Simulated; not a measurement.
# Be2N3: a trial structure relaxed, part 2 of 3

Where does Be2N3 go from the start given, Ga3Ni2 type (P-3m1, No. 164)?

DFT PBE, scalar-relativistic, plane waves, PAW.

### Step 3. Rough relaxation on the coarse mesh

Contents of input.yaml:

```yaml
crystal:
  lattice:
    - [3.2189302515, 0.0, 0.0]
    - [-1.6094651257, 2.7876753708, 0.0]
    - [0.0, 0.0, 3.8865614285]
  atoms:
    - { symbol: Be, position: [0.3333333333, 0.6666666667, 0.138] }
    - { symbol: Be, position: [0.6666666667, 0.3333333333, 0.862] }
    - { symbol: "N", position: [0.0, 0.0, 0.0] }
    - { symbol: "N", position: [0.3333333333, 0.6666666667, 0.625] }
    - { symbol: "N", position: [0.6666666667, 0.3333333333, 0.375] }
basis:
  ecutwfc: 420
kpoints:
  mp_grid: { grid: [6, 6, 4] }
hamiltonian:
  xc: pbe
scf:
  occupations: { method: gaussian, width: 0.1 }
  lower_state_search: "off"
output:
  forces: true
  stress: true
  eigenvalues: true
relax:
  adjacent_minimum: "off"
  f_tol: 0.04
  max_steps: 70
  cell: { stress_tol: 0.4 }
```

Launch:

```
dft run input.yaml --threads 1 --pin off --max-ram 2560MiB --backend cpu --events-out ev --progress --plain --runs-dir out
```

Log:

```text
Warning: RAYON_NUM_THREADS=1 ignored (pool sized by the plan → 1); use --threads N
Engine: dft, x86_64-unknown-linux-gnu
Pseudopotentials: kind: paw
Pseudopotential: Be, paw, valence charge 2, recommended cutoff 420 eV (normal), Be.paw
Pseudopotential: N, paw, valence charge 5, recommended cutoff 420 eV (normal), N.paw
Functional definition: PBE
  parameter kappa = 0.804
  parameter beta = 0.06672455060314922
  exchange = pbe_x(kappa = kappa, mu = beta*pi^2/3)
  correlation = pbe_c(beta = beta)
Crystal: 5 atoms, lattice volume = 34.875 Å³
Basis set: ecut = 420 eV, 721 PW (Γ), exchange–correlation on 48×48×54 points (8 copies of the dense FFT grid, shifted against one another)
Bands: 15, of which v1, the nominal top of the filled ones, is band 10 counted from 1 (9 counted from 0)
Symmetry: 12 space group operations
Space group: P-3m1 (ITA 164), of the structure as read, at distance tolerance 3.3e-5 Å
k-points: 24 of 144
Non-local potential: Be, projectors of the file, l = 0: 2, l = 1: 2, l = 2: 1
Non-local potential: N, projectors of the file, l = 0: 2, l = 1: 2, l = 2: 1
PAW form: soft (Blöchl's): semilocal exchange-correlation on the pseudo side does not see the compensation charge
PAW one-centre angular grid: Be, 110 points (default); XC on 64 Gauss nodes
PAW one-centre angular grid: N, 110 points (default); XC on 64 Gauss nodes
Initial density: superposition of atomic densities (neutral atoms: chi_scale 0, normalization atom), corrected by the library's trained network
Initial wavefunctions: pseudopotential atomic-orbital guess
Functional: x = pbe(κ = 0.804, μ = 0.2195149727645171), c = pbe(β = 0.06672455060314922)
SCF iter   1: F=—  HF=-1331.551112 eV  |F-HF|=—  |Δ(HF+E_count)|=         —  Δρ=3.99e-3  dr2=3.18e-3  ethr=1.77e-3  ⟨swp⟩=5.0  Hψ=2058  notcnv=0
preconditioner: auto → none  [metal: Δε(μ)=0.080 eV  Ē_g=12.443 eV  σ=0.100 eV  W_gap=0.43  n_scr=8 (ndim 8)  ℏωp=27.4 eV  f_vac=0.000  D(μ)=1.92/eV (n_scr^D=20)  sad-step TF]
SCF iter   2: F=—  HF=-1331.551818 eV  |F-HF|=—  |Δ(HF+E_count)|=   7.06e-4  Δρ=2.22e-3  dr2=1.01e-3  ethr=1.68e-5  ⟨swp⟩=1.8  Hψ=611  notcnv=0
SCF iter   3: F=—  HF=-1331.552203 eV  |F-HF|=—  |Δ(HF+E_count)|=   3.86e-4  Δρ=4.62e-4  dr2=6.99e-5  ethr=5.33e-6  ⟨swp⟩=2.8  Hψ=582  notcnv=0
SCF iter   4: F=—  HF=-1331.552262 eV  |F-HF|=—  |Δ(HF+E_count)|=   5.82e-5  Δρ=1.32e-4  dr2=4.20e-6  ethr=3.68e-7  ⟨swp⟩=2.4  Hψ=551  notcnv=0
SCF iter   5: F=—  HF=-1331.552263 eV  |F-HF|=—  |Δ(HF+E_count)|=   1.05e-6  Δρ=2.90e-5  dr2=4.38e-7  ethr=2.21e-8  ⟨swp⟩=2.0  Hψ=553  notcnv=0
SCF iter   6: F=-1331.552262 eV  HF=-1331.552262 eV  |F-HF|=2.78e-8  |Δ(HF+E_count)|=   1.49e-7  Δρ=1.02e-5  dr2=4.16e-8  ethr=5.26e-10  ⟨swp⟩=6.4  Hψ=1461  notcnv=0
SCF 1 converged in 6 iterations: F = -1331.552262 eV  dr2 = 4.16e-8
relax step   1: F+E_penalty+E_count = -1331.55226242 eV  Δ(F+E_penalty+E_count) = +0.000e0 eV  max|allowed force component| = 1.673e0 eV/Å  Δτ_max = 0.0000 Å  P = +1.562 GPa  Ω = 34.875 Å³  (6 SCF iters, dr2 threshold 1.00e-7 eV, accepted)
Crystal: 5 atoms, lattice volume = 34.943 Å³
Initial density: handed on by an earlier stage of this run
Initial wavefunctions: those handed on with the density
iter 1 solved again at ethr=1.87e-4 eV; its pass at ethr=3.10e-3 eV (dr2=3.56e-2 eV) is discarded
SCF iter   1: F=—  HF=-1331.752791 eV  |F-HF|=—  |Δ(HF+E_count)|=         —  Δρ=1.19e-2  dr2=3.46e-2  ethr=1.87e-4  ⟨swp⟩=1.0  Hψ=2229  notcnv=0
preconditioner: auto → none  [metal: Δε(μ)=0.023 eV  Ē_g=12.451 eV  σ=0.100 eV  W_gap=0.13  n_scr=8 (ndim 8)  ℏωp=27.4 eV  f_vac=0.000  D(μ)=1.85/eV (n_scr^D=20)]
SCF iter   2: F=—  HF=-1331.748375 eV  |F-HF|=—  |Δ(HF+E_count)|=   4.42e-3  Δρ=4.91e-3  dr2=5.85e-3  ethr=1.82e-4  ⟨swp⟩=1.0  Hψ=360  notcnv=0
SCF iter   3: F=—  HF=-1331.747613 eV  |F-HF|=—  |Δ(HF+E_count)|=   7.62e-4  Δρ=6.52e-4  dr2=8.67e-5  ethr=3.08e-5  ⟨swp⟩=1.0  Hψ=360  notcnv=0
SCF iter   4: F=—  HF=-1331.747677 eV  |F-HF|=—  |Δ(HF+E_count)|=   6.45e-5  Δρ=1.25e-4  dr2=4.70e-6  ethr=4.56e-7  ⟨swp⟩=2.2  Hψ=521  notcnv=0
iter 5 did not close the SCF: its close was put off for the readings that it lacked (scf_convergence_deferred on its scf_iter line)
SCF iter   5: F=-1331.747677 eV  HF=-1331.747677 eV  |F-HF|=2.64e-8  |Δ(HF+E_count)|=   5.48e-7  Δρ=2.17e-5  dr2=5.83e-8  ethr=2.48e-8  ⟨swp⟩=2.5  Hψ=597  notcnv=0
SCF iter   6: F=-1331.747677 eV  HF=-1331.747677 eV  |F-HF|=1.35e-9  |Δ(HF+E_count)|=   4.27e-8  Δρ=2.69e-6  dr2=5.80e-10  ethr=3.07e-10  ⟨swp⟩=1.4  Hψ=1067  notcnv=0
SCF 2 converged in 6 iterations: F = -1331.747677 eV  dr2 = 5.80e-10
relax step   2: F+E_penalty+E_count = -1331.74767666 eV  Δ(F+E_penalty+E_count) = -1.954e-1 eV  max|allowed force component| = 1.881e0 eV/Å  Δτ_max = 0.0346 Å  P = +0.667 GPa  Ω = 34.943 Å³  energy of the carried Pulay correction = -2.985e-4 eV  (6 SCF iters, dr2 threshold 5.00e-7 eV, accepted)
Crystal: 5 atoms, lattice volume = 35.057 Å³
Basis set: ecut = 420 eV, 709 PW (Γ), exchange–correlation on 48×48×54 points (8 copies of the dense FFT grid, shifted against one another)
iter 1 solved again at ethr=3.68e-4 eV; its pass at ethr=3.10e-3 eV (dr2=7.00e-2 eV) is discarded
SCF iter   1: F=—  HF=-1332.046615 eV  |F-HF|=—  |Δ(HF+E_count)|=         —  Δρ=1.62e-2  dr2=6.84e-2  ethr=3.68e-4  ⟨swp⟩=1.0  Hψ=2313  notcnv=0
preconditioner: auto → none  [metal: Δε(μ)=0.079 eV  Ē_g=12.494 eV  σ=0.100 eV  W_gap=0.37  n_scr=8 (ndim 8)  ℏωp=27.3 eV  f_vac=0.000  D(μ)=1.06/eV (n_scr^D=8)]
SCF iter   2: F=—  HF=-1332.038765 eV  |F-HF|=—  |Δ(HF+E_count)|=   7.85e-3  Δρ=6.54e-3  dr2=1.09e-2  ethr=3.60e-4  ⟨swp⟩=1.0  Hψ=360  notcnv=0
SCF iter   3: F=—  HF=-1332.037331 eV  |F-HF|=—  |Δ(HF+E_count)|=   1.43e-3  Δρ=7.83e-4  dr2=1.83e-4  ethr=5.74e-5  ⟨swp⟩=1.0  Hψ=363  notcnv=0
SCF iter   4: F=—  HF=-1332.037453 eV  |F-HF|=—  |Δ(HF+E_count)|=   1.22e-4  Δρ=1.04e-4  dr2=1.26e-6  ethr=9.62e-7  ⟨swp⟩=2.0  Hψ=413  notcnv=0
iter 5 did not close the SCF: its close was put off for the readings that it lacked (scf_convergence_deferred on its scf_iter line)
SCF iter   5: F=-1332.037453 eV  HF=-1332.037453 eV  |F-HF|=4.55e-9  |Δ(HF+E_count)|=   3.91e-7  Δρ=2.07e-5  dr2=6.61e-8  ethr=6.64e-9  ⟨swp⟩=2.0  Hψ=573  notcnv=0
SCF iter   6: F=-1332.037453 eV  HF=-1332.037453 eV  |F-HF|=2.53e-9  |Δ(HF+E_count)|=   1.82e-8  Δρ=3.99e-6  dr2=1.46e-9  ethr=3.48e-10  ⟨swp⟩=2.1  Hψ=1190  notcnv=0
SCF 3 converged in 6 iterations: F = -1332.037453 eV  dr2 = 1.46e-9
relax step   3: F+E_penalty+E_count = -1332.03745315 eV  Δ(F+E_penalty+E_count) = -2.898e-1 eV  max|allowed force component| = 2.121e0 eV/Å  Δτ_max = 0.0453 Å  P = -0.534 GPa  Ω = 35.057 Å³  energy of the carried Pulay correction = -7.988e-4 eV  (6 SCF iters, dr2 threshold 5.00e-7 eV, accepted)
[... from here on, the SCF cycles and remarks between the steps are left out ...]
relax step   4: F+E_penalty+E_count = -1332.93846505 eV  Δ(F+E_penalty+E_count) = -9.010e-1 eV  max|allowed force component| = 1.020e0 eV/Å  Δτ_max = 0.1749 Å  P = +2.392 GPa  Ω = 35.249 Å³  energy of the carried Pulay correction = -1.640e-3 eV  (6 SCF iters, dr2 threshold 5.00e-7 eV, accepted)
relax step   5: F+E_penalty+E_count = -1333.50007462 eV  Δ(F+E_penalty+E_count) = -5.616e-1 eV  max|allowed force component| = 7.723e-1 eV/Å  Δτ_max = 0.0508 Å  P = +0.627 GPa  Ω = 35.163 Å³  energy of the carried Pulay correction = -1.263e-3 eV  (6 SCF iters, dr2 threshold 5.00e-7 eV, accepted)
relax step   6: F+E_penalty+E_count = -1334.10970044 eV  Δ(F+E_penalty+E_count) = -6.096e-1 eV  max|allowed force component| = 6.903e-1 eV/Å  Δτ_max = 0.0721 Å  P = +3.320 GPa  Ω = 34.461 Å³  energy of the carried Pulay correction = +1.836e-3 eV  (7 SCF iters, dr2 threshold 5.00e-7 eV, accepted)
relax step   7: F+E_penalty+E_count = -1334.61681418 eV  Δ(F+E_penalty+E_count) = -5.071e-1 eV  max|allowed force component| = 1.535e0 eV/Å  Δτ_max = 0.0810 Å  P = +2.537 GPa  Ω = 34.442 Å³  energy of the carried Pulay correction = +1.925e-3 eV  (6 SCF iters, dr2 threshold 5.00e-7 eV, accepted)
relax step   8: F+E_penalty+E_count = -1335.54458633 eV  Δ(F+E_penalty+E_count) = -9.278e-1 eV  max|allowed force component| = 1.719e0 eV/Å  Δτ_max = 0.1555 Å  P = +2.676 GPa  Ω = 34.387 Å³  energy of the carried Pulay correction = +2.169e-3 eV  (6 SCF iters, dr2 threshold 5.00e-7 eV, accepted)
relax step   9: F+E_penalty+E_count = -1335.78077972 eV  Δ(F+E_penalty+E_count) = -2.362e-1 eV  max|allowed force component| = 1.212e0 eV/Å  Δτ_max = 0.0534 Å  P = +2.598 GPa  Ω = 34.290 Å³  energy of the carried Pulay correction = +2.602e-3 eV  (6 SCF iters, dr2 threshold 5.00e-7 eV, accepted)
relax step  10: F+E_penalty+E_count = -1334.24223535 eV  Δ(F+E_penalty+E_count) = +1.539e0 eV  max|allowed force component| = 4.359e0 eV/Å  Δτ_max = 0.1908 Å  P = +5.739 GPa  Ω = 34.548 Å³  energy of the carried Pulay correction = +1.452e-3 eV  (6 SCF iters, dr2 threshold 5.00e-7 eV, rejected (line search))
relax step  11: F+E_penalty+E_count = -1335.82907782 eV  Δ(F+E_penalty+E_count) = -4.830e-2 eV  max|allowed force component| = 1.652e-1 eV/Å  Δτ_max = 0.0215 Å  P = -0.263 GPa  Ω = 34.445 Å³  energy of the carried Pulay correction = +1.908e-3 eV  (7 SCF iters, accepted)
relax step  12: F+E_penalty+E_count = -1335.83019809 eV  Δ(F+E_penalty+E_count) = -1.120e-3 eV  max|allowed force component| = 8.367e-2 eV/Å  Δτ_max = 0.0020 Å  P = +0.231 GPa  Ω = 34.418 Å³  energy of the carried Pulay correction = +2.031e-3 eV  (6 SCF iters, dr2 threshold 5.00e-7 eV, accepted)
relax step  13: F+E_penalty+E_count = -1335.83030797 eV  Δ(F+E_penalty+E_count) = -1.099e-4 eV  max|allowed force component| = 2.308e-3 eV/Å  Δτ_max = 0.0010 Å  P = +0.014 GPa  Ω = 34.436 Å³  energy of the carried Pulay correction = +1.950e-3 eV  (6 SCF iters, dr2 threshold 5.00e-7 eV, accepted)
relax step  14: F+E_penalty+E_count = -1336.32124012 eV  Δ(F+E_penalty+E_count) = -4.909e-1 eV  max|allowed force component| = 1.252e-1 eV/Å  Δτ_max = 0.0000 Å  P = +9.904 GPa  Ω = 34.436 Å³  stress off target by 2.68e1 GPa  SCF on the basis re-selected at this cell (its energy is not comparable with the rows above)  (6 SCF iters)
relax step  15: F+E_penalty+E_count = -1336.45460387 eV  Δ(F+E_penalty+E_count) = -1.334e-1 eV  max|allowed force component| = 1.752e-1 eV/Å  Δτ_max = 0.0084 Å  P = +4.543 GPa  Ω = 35.314 Å³  energy of the carried Pulay correction = -5.357e-3 eV  (6 SCF iters, dr2 threshold 5.00e-7 eV, accepted)
relax step  16: F+E_penalty+E_count = -1336.45868261 eV  Δ(F+E_penalty+E_count) = -4.079e-3 eV  max|allowed force component| = 2.119e-1 eV/Å  Δτ_max = 0.0012 Å  P = -2.061 GPa  Ω = 36.494 Å³  energy of the carried Pulay correction = -1.198e-2 eV  (6 SCF iters, dr2 threshold 5.00e-7 eV, accepted)
relax step  17: F+E_penalty+E_count = -1336.47287037 eV  Δ(F+E_penalty+E_count) = -1.419e-2 eV  max|allowed force component| = 2.516e-2 eV/Å  Δτ_max = 0.0030 Å  P = -0.079 GPa  Ω = 36.108 Å³  energy of the carried Pulay correction = -9.732e-3 eV  (6 SCF iters, dr2 threshold 5.00e-7 eV, accepted)
relax step  18: F+E_penalty+E_count = -1336.49026587 eV  Δ(F+E_penalty+E_count) = -1.740e-2 eV  max|allowed force component| = 2.473e-2 eV/Å  Δτ_max = 0.0000 Å  P = +0.565 GPa  Ω = 36.108 Å³  stress off target by 1.05e0 GPa  SCF on the basis re-selected at this cell (its energy is not comparable with the rows above)  (6 SCF iters)
relax step  19: F+E_penalty+E_count = -1336.49003793 eV  Δ(F+E_penalty+E_count) = +2.279e-4 eV  max|allowed force component| = 7.114e-3 eV/Å  Δτ_max = 0.0007 Å  P = -0.005 GPa  Ω = 36.215 Å³  energy of the carried Pulay correction = -5.610e-4 eV  (6 SCF iters, dr2 threshold 5.00e-7 eV, accepted)
iter 1 solved again at ethr=5.35e-8 eV; its pass at ethr=3.10e-3 eV (dr2=1.02e-5 eV) is discarded
SCF iter   1: F=—  HF=-1336.490678 eV  |F-HF|=—  |Δ(HF+E_count)|=         —  Δρ=3.42e-5  dr2=3.85e-8  ethr=5.35e-8  ⟨swp⟩=3.1  Hψ=3019  notcnv=0
preconditioner: auto → none  [metal: Δε(μ)=0.048 eV  Ē_g=14.303 eV  σ=0.100 eV  W_gap=0.27  n_scr=4 (ndim 8)  ℏωp=26.9 eV  f_vac=0.000  D(μ)=1.53/eV (n_scr^D=10)]
SCF iter   2: F=—  HF=-1336.490648 eV  |F-HF|=—  |Δ(HF+E_count)|=   2.95e-5  Δρ=1.69e-5  dr2=9.64e-9  ethr=2.03e-10  ⟨swp⟩=2.0  Hψ=592  notcnv=0
iter 3 did not close the SCF: its close was put off for the readings that it lacked (scf_convergence_deferred on its scf_iter line)
SCF iter   3: F=-1336.490649 eV  HF=-1336.490649 eV  |F-HF|=8.51e-9  |Δ(HF+E_count)|=   3.33e-7  Δρ=3.30e-6  dr2=1.25e-9  ethr=5.07e-11  ⟨swp⟩=2.0  Hψ=592  notcnv=0
iter 4 did not close the SCF: its close was put off for the readings that it lacked (scf_convergence_deferred on its scf_iter line)
SCF iter   4: F=-1336.490649 eV  HF=-1336.490649 eV  |F-HF|=5.72e-10  |Δ(HF+E_count)|=   8.28e-9  Δρ=9.27e-7  dr2=8.95e-11  ethr=6.56e-12  ⟨swp⟩=2.5  Hψ=571  notcnv=0
iter 5 did not close the SCF: its close was put off for the readings that it lacked (scf_convergence_deferred on its scf_iter line)
SCF iter   5: F=-1336.490649 eV  HF=-1336.490649 eV  |F-HF|=9.09e-13  |Δ(HF+E_count)|=  5.96e-10  Δρ=2.16e-7  dr2=8.54e-12  ethr=1.00e-12  ⟨swp⟩=2.0  Hψ=532  notcnv=0
SCF iter   6: F=-1336.490649 eV  HF=-1336.490649 eV  |F-HF|=4.55e-13  |Δ(HF+E_count)|=  9.09e-13  Δρ=7.91e-8  dr2=9.39e-13  ethr=1.00e-12  ⟨swp⟩=1.0  Hψ=816  notcnv=0
SCF 20 converged in 6 iterations: F = -1336.490649 eV  dr2 = 9.39e-13
relax step  20: F+E_penalty+E_count = -1336.49064882 eV  Δ(F+E_penalty+E_count) = -6.109e-4 eV  max|allowed force component| = 6.880e-3 eV/Å  Δτ_max = 0.0000 Å  P = +0.002 GPa  Ω = 36.215 Å³  stress off target by 8.91e-2 GPa  SCF on the basis re-selected at this cell (its energy is not comparable with the rows above)  (6 SCF iters)
basis re-selected at this cell: Δ(F+E_penalty+E_count) = -6.109e-4 eV, ΔP = +0.007 GPa vs the last step (what re-selecting the basis moved, of the pressure what is left beyond the Pulay correction that the steps carried, after the strain that the cell walked since its last selection, with what the two solves' SCF thresholds leave and, on support functions, any second-order correction that the steps lacked; it is no measure of the basis error at this ecutwfc). This SCF's stress stands 8.91e-2 GPa from its target on what of the cell is left free (relax.cell.stress_tol is 4.00e-1 GPa) and its largest allowed force component is 6.88e-3 eV/Å (relax.f_tol is 4.00e-2 eV/Å): within both
SCF converged after 6 iterations
Free energy (F): -1336.490649 eV
Harris-Foulkes:  -1336.490649 eV  (|F-HF|=4.55e-13)
Internal energy: -1336.482983 eV  (E = F + TS)
E sigma→0 (E₀):  -1336.486816 eV
Entropy (-TS):   -0.007666 eV (-1.533 meV/atom)
Fermi energy:    10.179501 eV
--- Per-component energies (eV) ---
  E_band       = 12.146818
  E_kinetic    = 428.734770
  E_local      = -603.862658  (includes V_loc(G=0)·N_el)
  E_nonlocal   = 147.438211
  E_hartree    = 183.699101
  E_xc         = -219.184131
  E_vxc        = -269.921904  (∫ρ·V_xc dr)
  E_paw        = -498.720005  (= ΣΔE_a)
  E_vpaw       = -57.640072  (= ΣTr[D̂ρ^β])
  E_aug_tail   = 0.000261  (compensation charges beyond the density's cutoff)
  E_ewald      = -774.588532
  E_smearing   = -0.007666  (= −TS)
  E_closure    = 0.000000  (closes the sum)
  Σ components = -1336.490649   (vs F -1336.490649, Δ=0.00e0)
--- Forces (eV/Å), atoms counted from 1 ---
  atom   1  Be    -0.00000000     0.00000000     0.00122627
  atom   2  Be     0.00000000    -0.00000000    -0.00122627
  atom   3  N      0.00000000     0.00000000     0.00000000
  atom   4  N     -0.00000000     0.00000000    -0.00688021
  atom   5  N      0.00000000    -0.00000000     0.00688021
  max |Σ_I F_I| component: 1.39e-16 eV/Å
--- Stress (GPa, compression-positive) ---
       -0.041833       0.000000       0.000000
        0.000000      -0.041833       0.000000
        0.000000       0.000000       0.089147
  P = ⅓ Tr σ = 0.0018 GPa (0.018 kbar)
--- Band table (eV; the first three rows and the last of 24) ---
  k-point 0: bands = ["-12.1647", "-8.0146", "-2.2090", "4.0264", "4.0264", "4.8250", "6.7594", "7.3425", "7.3425", "7.5342", "11.1568", "11.1568", "15.5999", "17.0945", "17.3423"]
  k-point 1: bands = ["-12.1505", "-8.1006", "-1.8757", "3.8700", "4.0256", "4.0256", "6.8682", "7.3609", "7.3609", "8.1617", "11.1012", "11.1012", "15.8939", "17.2232", "17.3647"]
  k-point 2: bands = ["-12.1358", "-8.1831", "-1.4888", "3.0895", "4.0249", "4.0249", "6.8897", "7.3799", "7.3799", "8.6422", "11.0471", "11.0471", "16.1758", "17.3854", "17.3854"]
  k-point 23: bands = ["-7.0929", "-7.0929", "-5.5621", "-0.4771", "1.6683", "1.6683", "4.0154", "4.0154", "5.7139", "12.7378", "12.7564", "12.7564", "15.3731", "15.3731", "20.3188"]
--- Relaxed structure (17 steps of the walk, 16 accepted, 3 SCFs on fresh bases) ---
  F+E_penalty+E_count = -1336.49064882 eV   max|allowed force component| = 6.880e-3 eV/Å   (the final SCF, on the basis selected at the relaxed cell)
  cell:  # Å, volume = 36.2147 Å³
    - [2.7597061987566556, -2.474907162523457e-11, 2.7862697632760316e-17]
    - [-1.3798530993568945, 2.3899756751170256, -8.655714652779332e-28]
    - [3.3641637890017045e-17, 1.9423008690172213e-17, 5.490713578936274]
  atoms:
    - { symbol: Be, position: [0.33333333333333326, 0.6666666666666665, 0.13737585525315593] }
    - { symbol: Be, position: [0.6666666666666665, 0.33333333333333326, 0.8626241447468438] }
    - { symbol: N, position: [3.039742236464935e-34, 8.866204871833824e-35, -1.450601360776774e-18] }
    - { symbol: N, position: [0.33333333333333326, 0.6666666666666665, 0.4524720361951512] }
    - { symbol: N, position: [0.6666666666666665, 0.33333333333333326, 0.5475279638048487] }
```

Wall time 29 s (1 thread of Intel Xeon Platinum 8259CL at 2.50GHz (Skylake/Cascade Lake), shared host); peak memory 0.36 GiB.

The steps of the relaxation:

```
step  energy from step 1 (eV/cell)  largest force component (eV/Å)  pressure (GPa)  volume (Å³)
   1                        0.0000                          1.6730            1.56        34.88
   2                       -0.1954                          1.8806            0.67        34.94
   3                       -0.4852                          2.1207           -0.53        35.06
   4                       -1.3862                          1.0196            2.39        35.25
   5                       -1.9478                          0.7723            0.63        35.16
   6                       -2.5574                          0.6903            3.32        34.46
   7                       -3.0646                          1.5352            2.54        34.44
   8                       -3.9923                          1.7188            2.68        34.39
   9                       -4.2285                          1.2119            2.60        34.29
  10                       -2.6900                          4.3586            5.74        34.55
  11                       -4.2768                          0.1652           -0.26        34.45
  12                       -4.2779                          0.0837            0.23        34.42
  13                       -4.2780                          0.0023            0.01        34.44
  14                       -4.7690                          0.1252            9.90        34.44
  15                       -4.9023                          0.1752            4.54        35.31
  16                       -4.9064                          0.2119           -2.06        36.49
  17                       -4.9206                          0.0252           -0.08        36.11
  18                       -4.9380                          0.0247            0.56        36.11
  19                       -4.9378                          0.0071            0.00        36.21
  20                       -4.9384                          0.0069            0.00        36.21
```

Step 1 is the start. Steps 14, 18, 20 each repeat the geometry before them on a plane-wave basis chosen anew, so the energy can jump there without any move. Step 10 was tried and not accepted.

|  | before | after | change |
| --- | --- | --- | --- |
| a (Å) | 3.219 | 2.760 | -14.3 % |
| b (Å) | 3.219 | 2.760 | -14.3 % |
| c (Å) | 3.887 | 5.491 | +41.3 % |
| volume (Å³/atom) | 6.98 | 7.24 | +3.8 % |
| shortest distance (Å) | 1.893 | 1.677 | -11.4 % |
| space group (0.01 Å) | P-3m1 | P-3m1 | same |

The run keeps the 12 symmetry operations of the start, so it could not have lowered the symmetry.

(Continued in part 3 of 3.)
